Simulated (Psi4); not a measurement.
# SnH3O2 (SMILES [OH][SnH][OH]): UMP3/def2-SVPD (core potential)

Aim: the vertical doublet–quartet gap of SnH3O2 at UMP3/def2-SVPD (core potential), from 2 runs. 

Program for the calculation: Psi4 1.11.

3 further runs of the same task are left out: 3 that didn't finish.

### 1 Starting point

The species is SnH3O2 (6 atoms), meant as a doublet with charge 0. As SMILES, `[OH][SnH][OH]`. Geometry: relaxed at PBE0-D4/def2-TZVP. This is one conformer, not always the lowest.

Bond lengths: O1–Sn2 1.978 Å, Sn2–O3 1.963 Å, O1–H4 0.960 Å, Sn2–H5 1.748 Å, O3–H6 0.962 Å. Angles: O1–Sn2–O3 99.7°, O1–Sn2–H5 110.6°, O3–Sn2–H5 104.3°, Sn2–O1–H4 115.0°, Sn2–O3–H6 112.0°.

### 2 The energy at UMP3/def2-SVPD (core potential)

Input file job.dat:

```
memory 2200 MB

molecule geom {
  0 2
  O     -1.248300    -0.684700    -0.233400
  Sn     0.417000     0.302500    -0.639600
  O      1.413900    -0.038300     1.016700
  H     -1.852000    -0.783400    -0.973600
  H      0.128600     2.026100    -0.624300
  H      1.182700    -0.886000     1.408100
  symmetry c1
}

set basis def2-SVPD
set reference uhf
set puream true
set e_convergence 1e-09
set d_convergence 1e-08
set scf_type pk
set num_frozen_docc 6
set maxiter 100
set mp_type conv

energy_value, wavefunction = energy('mp3', return_wfn=True)
```

Run with:

```bash
$ psi4 -i job.dat -o job.out -n 1
```

job.out:

```text
[...]
    !!!  WARNING: ECP capability is in beta. Please check occupations closely.  !!!
[...]
  Running in c1 symmetry.
[...]
  Nuclear repulsion =  136.297544318308439
[...]
  Multiplicity = 2
[...]
  Nalpha       = 21
  Nbeta        = 20
[...]
    Number of basis functions: 102
[...]
   @UHF iter   1:  -364.45405736986885   -1.92026e+00   7.53726e-03 ADIIS/DIIS
[...]
   @UHF iter  16:  -364.70653790250066   -5.05906e-12   6.26575e-09 DIIS
[...]
   @S^2 Observed:                7.638418721E-01
[...]
    Orbital Energies [Eh]
    ---------------------
    Alpha Occupied:
       1A    -20.554909     2A    -20.547856     3A     -5.898490
       4A     -4.090181     5A     -4.086410     6A     -4.084358
       7A     -1.384640     8A     -1.369815     9A     -1.354383
      10A     -1.351831    11A     -1.350178    12A     -1.279221
      13A     -1.250800    14A     -0.711211    15A     -0.650275
      16A     -0.588425    17A     -0.531357    18A     -0.514647
      19A     -0.495773    20A     -0.485387    21A     -0.347770
    Alpha Virtual:
      22A      0.060846    23A      0.069608    24A      0.083261
      25A      0.119379    26A      0.139475    27A      0.153079
[...]
  @UHF Final Energy:  -364.70653790250066
   => Energetics <=
    Nuclear Repulsion Energy =            136.2975443183084394
    One-Electron Energy =                -856.7273512889892118
    Two-Electron Energy =                 355.7232690681801728
    Total Energy =                       -364.7065379025006564
  UHF NO Occupations:
  HONO-2 :   19  A 1.9987702
  HONO-1 :   20  A 1.9952975
[...]
 Multipole Moments:
 ------------------------------------------------------------------------------------
     Multipole            Electronic (a.u.)      Nuclear  (a.u.)        Total (a.u.)
 ------------------------------------------------------------------------------------
 L = 1.  Multiply by 2.5417464519 to convert [e a0] to [Debye]
 Dipole X            :          7.0746616           -7.2405098           -0.1658482
 Dipole Y            :         10.1280630          -10.2161760           -0.0881130
 Dipole Z            :        -18.2581604           17.0770848           -1.1810756
 Magnitude           :                                                    1.1959135
[...]
	SCS-MP2 Total Energy (a.u.)        :  -365.20500051277423
	SOS-MP2 Total Energy (a.u.)        :  -365.19675828622604
[...]
	SOS-PI-MP2 Total Energy (a.u.)     :  -365.23446754651263
[...]
	MP2 Total Energy (a.u.)            :  -365.22148496587079
[...]
	SCS-MP3 Total Energy (a.u.)        :  -365.20569229458852
[...]
	MP3 Total Energy (a.u.)            :  -365.22425209312803
[...]
```

It took 30 s on 1 thread of Intel Xeon Platinum 8259CL at 2.50GHz (Skylake/Cascade Lake), shared host; peak memory 0.89 GiB.

### 3 The quartet

Input file calc.in:

```
memory 2.2 GB

molecule molecule1 {
  0 4
  O
  Sn 1 r2
  O 2 r3 1 a3
  H 1 r4 2 a4 3 d4
  H 2 r5 3 a5 1 d5
  H 3 r6 2 a6 5 d6

  r2 = 1.978076
  r3 = 1.962978
  a3 = 99.6503
  r4 = 0.960256
  a4 = 114.97879
  d4 = -170.37312
  r5 = 1.747629
  a5 = 104.33832
  d5 = 114.29614
  r6 = 0.961895
  a6 = 111.97919
  d6 = 144.70045
  symmetry c1
  no_reorient
  no_com
}

set {
  reference                 uhf
  puream                    true
  e_convergence             1e-09
  d_convergence             1e-06
  scf_type                  pk
  num_frozen_docc           6
  maxiter                   150
  mp_type                   conv
  guess                     sap
  orbital_optimizer_package ooo
}

energy_value, wavefunction = energy("mp3/def2-SVPD", return_wfn=True)
```

Run with:

```bash
$ psi4 -i calc.in -o calc.out -n 1
```

calc.out:

```text
[...]
    !!!  WARNING: ECP capability is in beta. Please check occupations closely.  !!!
[...]
  Running in c1 symmetry.
[...]
  Nuclear repulsion =  136.297566665365679
[...]
  Multiplicity = 4
[...]
  Nalpha       = 22
  Nbeta        = 19
[...]
    Number of basis functions: 102
[...]
   @UHF iter   1:  -171.63733661242148   -1.71637e+02   2.14436e-01 ODA
[...]
   @UHF iter  41:  -364.50250753103433   -8.41510e-10   4.94482e-08 Converged
[...]
   @S^2 Observed:                3.766571166E+00
[...]
    Orbital Energies [Eh]
    ---------------------
    Alpha Occupied:
       1A    -20.765027     2A    -20.561353     3A     -5.908687
       4A     -4.100425     5A     -4.097367     6A     -4.093101
       7A     -1.544604     8A     -1.387528     9A     -1.365834
      10A     -1.362200    11A     -1.360906    12A     -1.358776
      13A     -1.274497    14A     -0.852779    15A     -0.804317
      16A     -0.758044    17A     -0.681044    18A     -0.579250
      19A     -0.530298    20A     -0.504825    21A     -0.371297
      22A     -0.167963
    Alpha Virtual:
      23A      0.050860    24A      0.071794    25A      0.095211
[...]
  @UHF Final Energy:  -364.50250753103450
   => Energetics <=
    Nuclear Repulsion Energy =            136.2975666653656788
    One-Electron Energy =                -854.6620080560102224
    Two-Electron Energy =                 353.8619338596100192
    Total Energy =                       -364.5025075310344960
  UHF NO Occupations:
  HONO-2 :   20  A 1.0000000
  HONO-1 :   21  A 1.0000000
[...]
 Multipole Moments:
 ------------------------------------------------------------------------------------
     Multipole            Electronic (a.u.)      Nuclear  (a.u.)        Total (a.u.)
 ------------------------------------------------------------------------------------
 L = 1.  Multiply by 2.5417464519 to convert [e a0] to [Debye]
 Dipole X            :          1.7626699           -1.3111693            0.4515006
 Dipole Y            :         15.0658587          -15.1849531           -0.1190944
 Dipole Z            :         13.8652210          -14.7010167           -0.8357956
 Magnitude           :                                                    0.9573874
[...]
	SCS-MP2 Total Energy (a.u.)        :  -364.95141006504048
	SOS-MP2 Total Energy (a.u.)        :  -364.94351945392168
[...]
	SOS-PI-MP2 Total Energy (a.u.)     :  -364.97744344798991
[...]
	MP2 Total Energy (a.u.)            :  -364.96719128727796
[...]
	SCS-MP3 Total Energy (a.u.)        :  -364.95576803663755
[...]
	MP3 Total Energy (a.u.)            :  -364.98462317366625
[...]
```

Wall time 35 s (1 thread of Intel Xeon Platinum 8259CL at 2.50GHz (Skylake/Cascade Lake), shared host); peak memory 0.89 GiB.

### 4 Results

At UMP3/def2-SVPD (core potential), 6 core orbitals frozen:

| quantity | value |
| --- | --- |
| doublet: total energy | -365.22425 Eh |
| doublet: HOMO energy (Hartree–Fock orbitals) (highest over α and β) | -9.46 eV |
| doublet: LUMO energy (Hartree–Fock orbitals) (lowest over α and β) | -0.10 eV |
| doublet: correlation energy (6 core orbitals frozen) | -517.7 mEh |
| doublet: ⟨S²⟩ of the reference determinant | 0.764 |
| quartet: total energy | -364.98462 Eh |
| quartet: HOMO energy (Hartree–Fock orbitals) (highest over α and β) | -4.57 eV |
| quartet: LUMO energy (Hartree–Fock orbitals) (lowest over α and β) | -1.40 eV |
| quartet: correlation energy (6 core orbitals frozen) | -482.1 mEh |
| quartet: ⟨S²⟩ of the reference determinant | 3.767 |
| vertical energy of the quartet above the doublet | 6.521 eV |

At this shape the quartet lies 6.52 eV (150 kcal/mol) above the doublet.
